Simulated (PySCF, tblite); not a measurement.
**C₅H₁₁NSeSi₂: geometry, infrared bands and NMR shifts**

Aim: predict the infrared bands and NMR shifts of C₅H₁₁NSeSi₂ (`C[Se][SiH2]/C=C/[SiH2]CC#N`).

Computed with tblite 0.8.0 and PySCF 2.14.0, with density-fitted response routines of our own, on a single molecule in the gas phase. Atoms count from 0, in the outputs and in this text.

### 1 Starting geometry

20 atoms, charge 0, multiplicity 1; geometry from: force field or distance geometry start.

Bonds of the start (Å): C0–Se1 1.93, Se1–Si2 2.27, Si2–C3 1.85, C3–C4 1.34, C4–Si5 1.85, Si5–C6 1.87, C6–C7 1.47, C7–N8 1.15, C0–H9 1.12, C0–H10 1.11, C0–H11 1.10, Si2–H12 1.46, Si2–H13 1.48, C3–H14 1.08, C4–H15 1.09, Si5–H16 1.48, Si5–H17 1.47, C6–H18 1.10, C6–H19 1.10.

### 2 Geometry optimisation with GFN2-xTB

The job: settings as JSON, then the geometry in Å.

```
{"job": {"kind": "relax", "xc": "GFN2-xTB", "basis": "xTB"}, "charge": 0, "multiplicity": 1}
C     -1.819200     0.255400     2.061100
Se    -1.245800    -1.560200     2.404300
Si    -1.477000    -2.167800     0.225500
C     -0.446800    -1.059100    -0.844700
C      0.873400    -0.994300    -0.646700
Si     1.901000     0.158300    -1.666500
C      1.326000     1.919000    -1.403500
C      1.424700     2.264700     0.024400
N      1.495700     2.528500     1.143900
H     -2.848800     0.249500     1.621900
H     -1.857400     0.819900     3.015300
H     -1.123700     0.754500     1.370500
H     -1.066400    -3.559200     0.055500
H     -2.892400    -2.025700    -0.171600
H     -0.940600    -0.453200    -1.590200
H      1.361800    -1.590600     0.119500
H      3.313800     0.044700    -1.249300
H      1.778700    -0.195200    -3.086500
H      1.961200     2.609700    -1.984200
H      0.276700     2.011600    -1.727200
```

Run with:

```
> OMP_NUM_THREADS=1 python probes_run.py task.json out
```

The driver reads the jobs from task.json and runs them one after another.

What it wrote:

```text
step      E/eV     max force
  0    -701.95880    1.580
  1    -702.06304    1.465
  2    -702.04371    3.781
  3    -702.10638    0.490
  4    -702.11720    0.373
  5    -702.13061    0.308
  6    -702.14274    0.138
  7    -702.14475    0.132
  8    -702.15051    0.117
  9    -702.15266    0.141
 10    -702.15545    0.117
 11    -702.15768    0.147
 12    -702.15982    0.131
 13    -702.16144    0.099
 14    -702.16297    0.083
 15    -702.16436    0.085
 16    -702.16571    0.085
 17    -702.16701    0.110
 18    -702.16821    0.103
 19    -702.16924    0.079
 20    -702.17021    0.073
 21    -702.17132    0.111
 22    -702.17279    0.168
 23    -702.17455    0.167
 24    -702.17605    0.095
 25    -702.17693    0.054
 26    -702.17752    0.059
 27    -702.17808    0.074
 28    -702.17867    0.065
 29    -702.17922    0.061
 30    -702.17971    0.048
 31    -702.18014    0.056
 32    -702.18058    0.053
 33    -702.18101    0.043
 34    -702.18140    0.050
 35    -702.18184    0.059
 36    -702.18241    0.056
 37    -702.18315    0.072
 38    -702.18401    0.071
 39    -702.18491    0.074
 40    -702.18584    0.074
 41    -702.18682    0.079
 42    -702.18782    0.081
 43    -702.18875    0.066
 44    -702.18964    0.081
 45    -702.19064    0.084
 46    -702.19179    0.122
 47    -702.19309    0.124
 48    -702.19438    0.076
 49    -702.19547    0.077
 50    -702.19636    0.091
 51    -702.19719    0.078
 52    -702.19787    0.092
 53    -702.19833    0.153
 54    -702.19917    0.078
 55    -702.20038    0.081
 56    -702.20147    0.110
 57    -702.20280    0.111
 58    -702.20378    0.076
 59    -702.20450    0.074
 60    -702.20515    0.077
 61    -702.20599    0.076
 62    -702.20685    0.070
 63    -702.20759    0.062
 64    -702.20824    0.058
 65    -702.20895    0.128
 66    -702.20987    0.087
 67    -702.21105    0.061
 68    -702.21158    0.052
 69    -702.21209    0.055
 70    -702.21267    0.058
 71    -702.21337    0.054
 72    -702.21402    0.054
 73    -702.21462    0.063
 74    -702.21526    0.078
 75    -702.21597    0.075
 76    -702.21664    0.051
 77    -702.21715    0.046
 78    -702.21756    0.193
 79    -702.21807    0.119
 80    -702.21903    0.048
 81    -702.21969    0.059
 82    -702.22043    0.070
 83    -702.22122    0.090
 84    -702.22212    0.070
 85    -702.22299    0.066
 86    -702.22366    0.050
 87    -702.22414    0.053
 88    -702.22464    0.054
 89    -702.22539    0.052
 90    -702.22636    0.060
 91    -702.22724    0.059
 92    -702.22775    0.058
 93    -702.22826    0.064
 94    -702.22880    0.055
 95    -702.23001    0.061
 96    -702.23077    0.099
 97    -702.23185    0.093
 98    -702.23274    0.081
 99    -702.23375    0.079
100    -702.23441    0.174
101    -702.23511    0.049
102    -702.23569    0.039
103    -702.23634    0.039
104    -702.23665    0.038
105    -702.23711    0.046
106    -702.23749    0.076
107    -702.23803    0.058
108    -702.23903    0.060
109    -702.24011    0.114
110    -702.24078    0.071
111    -702.24117    0.045
112    -702.24148    0.037
113    -702.24187    0.043
114    -702.24247    0.053
115    -702.24320    0.065
116    -702.24394    0.077
117    -702.24467    0.078
118    -702.24548    0.052
119    -702.24618    0.041
120    -702.24674    0.042
121    -702.24700    0.038
122    -702.24723    0.042
123    -702.24747    0.035
124    -702.24776    0.035
125    -702.24799    0.033
126    -702.24819    0.031
127    -702.24840    0.027
128    -702.24862    0.028
129    -702.24880    0.024
130    -702.24892    0.021
131    -702.24905    0.027
132    -702.24916    0.025
133    -702.24926    0.022
134    -702.24933    0.017
135    -702.24940    0.017
136    -702.24948    0.020
137    -702.24957    0.026
138    -702.24968    0.032
139    -702.24979    0.031
140    -702.24991    0.028
141    -702.25006    0.035
142    -702.25023    0.031
143    -702.25040    0.040
144    -702.25060    0.045
145    -702.25083    0.043
146    -702.25104    0.032
147    -702.25117    0.023
148    -702.25125    0.023
149    -702.25131    0.022
150    -702.25145    0.027
151    -702.25157    0.028
152    -702.25167    0.018
153    -702.25172    0.014
154    -702.25175    0.012
155    -702.25178    0.012
156    -702.25182    0.012
157    -702.25185    0.010
```

Hardware: 1 thread of Intel Xeon at 2.50GHz, shared host.

Relaxation path: (not every step is listed) (the energy doesn't fall at every step)

| step | energy from step 0 (eV) | largest force (eV/Å) |
| --- | --- | --- |
| 0 | 0.0000 | 1.5797 |
| 1 | -0.1042 | 1.4651 |
| 2 | -0.0849 | 3.7810 |
| 3 | -0.1476 | 0.4898 |
| 4 | -0.1584 | 0.3731 |
| 5 | -0.1718 | 0.3081 |
| 6 | -0.1839 | 0.1385 |
| 7 | -0.1860 | 0.1317 |
| 8 | -0.1917 | 0.1173 |
| 22 | -0.2140 | 0.1677 |
| 36 | -0.2236 | 0.0560 |
| 50 | -0.2376 | 0.0911 |
| 64 | -0.2494 | 0.0582 |
| 78 | -0.2588 | 0.1931 |
| 92 | -0.2690 | 0.0585 |
| 106 | -0.2787 | 0.0762 |
| 120 | -0.2879 | 0.0424 |
| 134 | -0.2905 | 0.0171 |
| 148 | -0.2925 | 0.0235 |
| 152 | -0.2929 | 0.0180 |
| 153 | -0.2929 | 0.0140 |
| 154 | -0.2930 | 0.0117 |
| 155 | -0.2930 | 0.0119 |
| 156 | -0.2930 | 0.0124 |
| 157 | -0.2930 | 0.0097 |

Close pairs (by a distance rule), those that changed most:

| bond | before (Å) | after (Å) | change (Å) |
| --- | --- | --- | --- |
| Si5–C6 | 1.871 | 1.934 | +0.063 |
| C6–C7 | 1.472 | 1.426 | -0.047 |
| Si2–C3 | 1.854 | 1.889 | +0.036 |
| C0–H9 | 1.119 | 1.087 | -0.033 |
| C4–Si5 | 1.851 | 1.881 | +0.030 |
| C0–Se1 | 1.935 | 1.960 | +0.025 |
| C0–H10 | 1.109 | 1.086 | -0.023 |
| Si5–H16 | 1.477 | 1.464 | -0.014 |

The next job starts from the end point, and lists it.

### 3 Infrared spectrum with GFN2-xTB

The job: settings as JSON, then the geometry in Å.

```
{"job": {"kind": "ir", "xc": "GFN2-xTB", "basis": "xTB"}, "charge": 0, "multiplicity": 1}
C     -1.539789     0.147865     2.372530
Se    -1.130220    -1.767086     2.294806
Si    -1.651672    -2.144329     0.107180
C     -0.369901    -1.329121    -1.016024
C      0.765261    -0.784949    -0.581874
Si     1.998051     0.167442    -1.635295
C      1.443151     2.017969    -1.555454
C      0.888577     2.306983    -0.274405
N      0.430894     2.490502     0.759247
H     -2.557204     0.303771     2.024035
H     -1.452250     0.452643     3.411614
H     -0.833866     0.706297     1.762743
H     -1.660369    -3.595855    -0.048688
H     -2.969304    -1.563115    -0.167475
H     -0.595832    -1.296351    -2.075271
H      0.974630    -0.836828     0.483769
H      3.352814     0.061763    -1.091251
H      1.938444    -0.225805    -3.045824
H      2.284312     2.685335    -1.743306
H      0.679125     2.213548    -2.309548
```

What it wrote:

```text
mode    cm-1     km/mol
  1      19.7      2.96
  2      34.7      3.18
  3      56.6      1.61
  4      68.0      5.19
  5      77.4      3.79
  6      96.3      0.99
  7     141.2      1.89
  8     142.2      1.38
  9     152.7      0.97
 10     190.8      0.48
 11     222.5      8.44
 12     319.3      3.24
 13     367.9     20.08
 14     371.5      4.80
 15     431.4     33.02
 16     449.8     42.19
 17     485.4     40.53
 18     556.2      4.37
 19     561.3      6.81
 20     568.6     14.33
 21     646.6    397.58
 22     657.6     83.51
 23     678.7     26.26
 24     704.3    214.04
 25     741.2    295.86
 26     748.6     46.27
 27     761.3    300.16
 28     775.2    122.46
 29     809.1    145.64
 30     890.2      3.43
 31     895.8      7.84
 32    1019.3      9.07
 33    1022.5     17.80
 34    1076.0      2.64
 35    1168.6     75.44
 36    1172.2     53.30
 37    1294.2     11.70
 38    1295.7      6.11
 39    1412.7      7.17
 40    1431.8      4.31
 41    1437.8      7.18
 42    1622.8      1.75
 43    2225.4    245.93
 44    2251.4    315.07
 45    2269.2    272.16
 46    2282.1    248.30
 47    2396.7    227.04
 48    2974.9     12.43
 49    2983.4     18.27
 50    2988.8     11.06
 51    3005.1      4.54
 52    3017.6      6.27
 53    3020.4     42.26
 54    3031.8      5.08
```

Which atoms move in the most intense modes:

| cm⁻¹ | km/mol | atoms |
| --- | --- | --- |
| 647 | 397.6 | H13 42 %, H12 18 %, H16 12 % |
| 741 | 295.9 | H13 46 %, H12 43 % |
| 761 | 300.2 | H17 44 %, H16 31 % |
| 2225 | 245.9 | H13 97 % |
| 2251 | 315.1 | H17 96 % |
| 2269 | 272.2 | H16 96 % |
| 2282 | 248.3 | H12 96 % |
| 2397 | 227.0 | C7 60 %, N8 39 % |

### 4 Nuclear shieldings: PBE0/pcSseg-1

Same as in step 3 but for these lines:

```diff
@@ -1,2 +1,2 @@
-{"job": {"kind": "ir", "xc": "GFN2-xTB", "basis": "xTB"}, "charge": 0, "multiplicity": 1}
+{"job": {"kind": "nmr", "xc": "PBE0", "basis": "pcSseg-1"}, "charge": 0, "multiplicity": 1}
 C     -1.539789     0.147865     2.372530
```

With the program's defaults for keys left out, this is: GIAO PBE0/pcSseg-1 NMR shielding, non-relativistic, gas phase.

What it wrote:

```text
coarse grid: 78368 points
cycle   1  E = -3231.2147248979  dE = -2.477e-01  |g| = 8.273e-01  |ddm| = 4.233e+00
cycle   2  E = -3231.0864830919  dE =  1.282e-01  |g| = 9.921e-01  |ddm| = 1.244e+00
cycle   3  E = -3231.2544602379  dE = -1.680e-01  |g| = 4.409e-01  |ddm| = 9.914e-01
cycle   4  E = -3231.2941574380  dE = -3.970e-02  |g| = 7.889e-02  |ddm| = 2.900e-01
cycle   5  E = -3231.2954412335  dE = -1.284e-03  |g| = 2.378e-02  |ddm| = 8.766e-02
cycle   6  E = -3231.2955911478  dE = -1.499e-04  |g| = 6.782e-03  |ddm| = 2.785e-02
cycle   7  E = -3231.2956016166  dE = -1.047e-05  |g| = 2.596e-03  |ddm| = 7.124e-03
cycle   8  E = -3231.2956032627  dE = -1.646e-06  |g| = 7.373e-04  |ddm| = 2.841e-03
final grid: 163056 points
cycle   9  E = -3231.2955854277  dE =  1.375e-07  |g| = 1.212e-03  |ddm| = 2.937e-03
cycle  10  E = -3231.2955844915  dE =  9.362e-07  |g| = 2.286e-03  |ddm| = 2.821e-03
cycle  11  E = -3231.2955857910  dE = -1.299e-06  |g| = 2.983e-04  |ddm| = 1.834e-03
cycle  12  E = -3231.2955858099  dE = -1.892e-08  |g| = 5.470e-05  |ddm| = 2.223e-04
cycle  13  E = -3231.2955858106  dE = -7.021e-10  |g| = 8.580e-06  |ddm| = 4.406e-05
converged SCF energy = -3231.2955858106

GIAO shielding tensors (ppm)
atom      isotropic    diamagn.    paramagn.     s11        s22        s33       span
  0 C      175.724     251.489     -75.765    163.402    170.883    192.887     29.485
  1 Se    2133.095    3002.599    -869.503   1894.069   1926.917   2578.301    684.232
  2 Si     377.420     880.740    -503.320    298.509    392.743    441.008    142.499
  3 C       30.418     261.767    -231.350    -92.864     15.488    168.629    261.492
  4 C       31.868     263.283    -231.415    -92.701      4.953    183.352    276.053
  5 Si     398.870     881.498    -482.628    373.630    398.957    424.024     50.395
  6 C      187.937     257.339     -69.402    176.777    185.993    201.041     24.264
  7 C       62.841     266.402    -203.561    -53.273    -45.859    287.655    340.928
  8 N      -25.848     340.867    -366.715   -198.634   -180.419    301.510    500.144
  9 H       30.015      31.601      -1.585     23.994     27.211     38.842     14.848
 10 H       30.042      30.092      -0.050     23.695     26.892     39.540     15.845
 11 H       28.442      34.787      -6.345     19.307     26.408     39.611     20.304
 12 H       26.609      28.261      -1.652     22.105     24.633     33.089     10.984
 13 H       26.614      29.731      -3.118     21.964     25.137     32.740     10.776
 14 H       24.616      33.732      -9.116     21.671     23.892     28.285      6.614
 15 H       23.817      36.367     -12.550     18.645     22.264     30.542     11.897
 16 H       27.025      29.036      -2.012     24.080     24.813     32.181      8.101
 17 H       27.305      29.233      -1.927     24.143     25.317     32.457      8.313
 18 H       30.128      26.295       3.833     25.032     27.384     37.969     12.936
 19 H       30.009      31.019      -1.010     25.896     27.520     36.612     10.716
```

It took 3.5 min on 1 thread of Intel Xeon at 2.50GHz, shared host; peak memory 1.1 GiB.

Shifts follow as δ = σ(reference) − σ, with reference shieldings (ppm) from runs at the same level and on the same kind of geometry: 1H TMS 31.72, 13C TMS 186.9, 29Si TMS 349.2, 15N NH3 267.7, 77Se Me2Se 1758. The references are single molecules in the gas phase, so shifts against H2O, NH3, PH3, H3PO4 or CFCl3 are not on the usual liquid scales and can be off by tens of ppm. Atoms listed in one row are averaged.

| atoms | environment | σ (ppm) | δ (ppm) |
| --- | --- | --- | --- |
| C3 | alkene CH | 30.4 | 156.5 |
| C4 | alkene CH | 31.9 | 155.1 |
| C7 | nitrile carbon | 62.8 | 124.1 |
| C0 | methyl carbon bonded to Se | 175.7 | 11.2 |
| C6 | sp3 CH2 bonded to Si, α to a nitrile | 187.9 | -1.0 |
| H15 | hydrogen on an alkene CH | 23.82 | 7.90 |
| H14 | hydrogen on an alkene CH | 24.62 | 7.10 |
| H12, H13 | hydrogen on a silicon bonded to C, Se | 26.61 | 5.11 |
| H16, H17 | hydrogen on a silicon bonded to 2 C | 27.17 | 4.55 |
| H9, H10, H11 | hydrogen on a methyl carbon bonded to Se | 29.50 | 2.22 |
| H18, H19 | hydrogen on an sp3 CH2 bonded to Si, α to a nitrile | 30.07 | 1.65 |
| Se1 | selenium bonded to C, Si | 2133 | -375 |
| Si2 | silicon bonded to C, Se, 2 H | 377.4 | -28.3 |
| Si5 | silicon bonded to 2 C, 2 H | 398.9 | -49.7 |
| N8 | nitrile nitrogen | -25.8 | 293.6 |

Charges from the same density, by scheme (e):

| atoms | Mulliken | IAO | Hirshfeld | ESP fit |
| --- | --- | --- | --- | --- |
| C0 | -0.36 | -0.53 | -0.13 | -0.53 |
| Se1 | -0.41 | -0.10 | -0.05 | -0.17 |
| Si2 | 0.70 | 0.62 | 0.29 | 0.15 |
| C3 | -0.40 | -0.40 | -0.13 | -0.06 |
| C4 | -0.43 | -0.40 | -0.13 | -0.41 |
| Si5 | 0.73 | 0.79 | 0.37 | 0.59 |
| C6 | -0.50 | -0.58 | -0.13 | -0.48 |
| C7 | 0.07 | 0.15 | 0.08 | 0.48 |
| N8 | -0.29 | -0.27 | -0.22 | -0.55 |

Mayer bond orders: C0–Se1 1.01, Se1–Si2 0.99, Si2–C3 0.85, C3–C4 1.94, C4–Si5 0.91, Si5–C6 0.81, C6–C7 1.05, C7–N8 2.98.

Orbitals, density, ELF and potential are computed afterwards from the orbital file.

Frontier orbitals at PBE0/pcSseg-1, with the share of their density that lies nearest to each atom:

| orbital | energy (eV) | lies on |
| --- | --- | --- |
| HOMO | -6.42 | Se1 78 % |
| LUMO | -1.22 | C3, C4 about 27 % each; Si5 7 %; H14, H15 about 6 % each |

ELF in a plane through or near 8 of the atoms.

Values, 10 rows by 14 columns:
```
0.00 0.00 0.00 0.00 0.00 0.00 0.00 0.00 0.00 0.00 0.00 0.00 0.00 0.00
0.00 0.00 0.00 0.00 0.00 0.09 0.27 0.04 0.00 0.00 0.00 0.00 0.00 0.00
0.00 0.00 0.00 0.00 0.27 0.63 0.94 0.77 0.02 0.21 0.76 0.08 0.00 0.00
0.00 0.00 0.64 0.52 0.54 0.52 0.70 0.24 0.99 0.52 0.69 0.06 0.00 0.00
0.00 0.00 0.97 0.98 0.47 0.56 0.11 0.01 0.57 0.50 0.53 0.15 0.08 0.00
0.00 0.00 0.01 0.28 0.62 0.39 0.60 0.61 0.10 0.55 0.64 0.66 0.42 0.00
0.00 0.00 0.16 0.96 0.93 0.36 0.52 0.15 0.90 0.73 0.13 0.10 0.01 0.00
0.00 0.00 0.23 1.00 1.00 0.04 0.23 0.50 0.35 0.92 1.00 0.54 0.00 0.00
0.00 0.00 0.00 0.04 0.09 0.00 0.01 0.02 0.01 0.86 1.00 0.44 0.00 0.00
0.00 0.00 0.00 0.00 0.00 0.00 0.00 0.00 0.00 0.00 0.00 0.00 0.00 0.00
```
The map spans 12.6 Å across and 10.8 Å up, centred on the molecule. Atoms in the plane (x, y in Å): C0 (2.4, 1.6), Si2 (2.2, -1.6), C3 (0.3, -1.6), C7 (-1.7, 1.7), N8 (-0.9, 2.5), H11 (1.3, 1.7), H17 (-2.9, -2.0), H18 (-3.7, 1.1).

On the surface of density 0.002 e/bohr³ the electrostatic potential runs from -1.57 V near N8 to 1.46 V near H18.

### 5 Results

| quantity | value |
| --- | --- |
| strongest single infrared mode (GFN2-xTB) | 647 cm⁻¹, 398 km/mol |
| zero-point energy (GFN2-xTB) | 85.8 kcal/mol |
| 13C shifts against TMS (PBE0/pcSseg-1) | 156.5, 155.1, 124.1, 11.2, -1.0 ppm |
| 1H shifts against TMS (PBE0/pcSseg-1, means over atoms taken as alike) | 7.90, 7.10, 5.11, 4.55, 2.22, 1.65 ppm |
| 77Se shifts against Me2Se (PBE0/pcSseg-1) | -375 ppm |
| 29Si shifts against TMS (PBE0/pcSseg-1) | -28.3, -49.7 ppm |
| 15N shifts against NH3 (PBE0/pcSseg-1) | 293.6 ppm |
| surface potential, least and greatest | -1.57 V and 1.46 V |

In words: Relaxing lowered the energy by 0.293 eV in 157 steps; the close pair that moved most is Si5–C6, from 1.871 to 1.934 Å. All 54 modes are real, so the xTB geometry is a minimum. The strongest single mode, at 647 cm⁻¹, is carried by H13, H12, H16. GFN2-xTB is a fitted tight-binding method: band positions and strengths are rough. Its intensities can rank the bands wrongly. At PBE0/pcSseg-1: The widest tensor belongs to Se1: span 684 ppm, with a paramagnetic part of -870 ppm. By nearest atom (PBE0/pcSseg-1), the HOMO sits on Se1 78 % and the LUMO on C3, C4 about 27 % each; Si5 7 %. Spin-orbit coupling is left out, which matters for shieldings and couplings at and beside the heavy atoms.
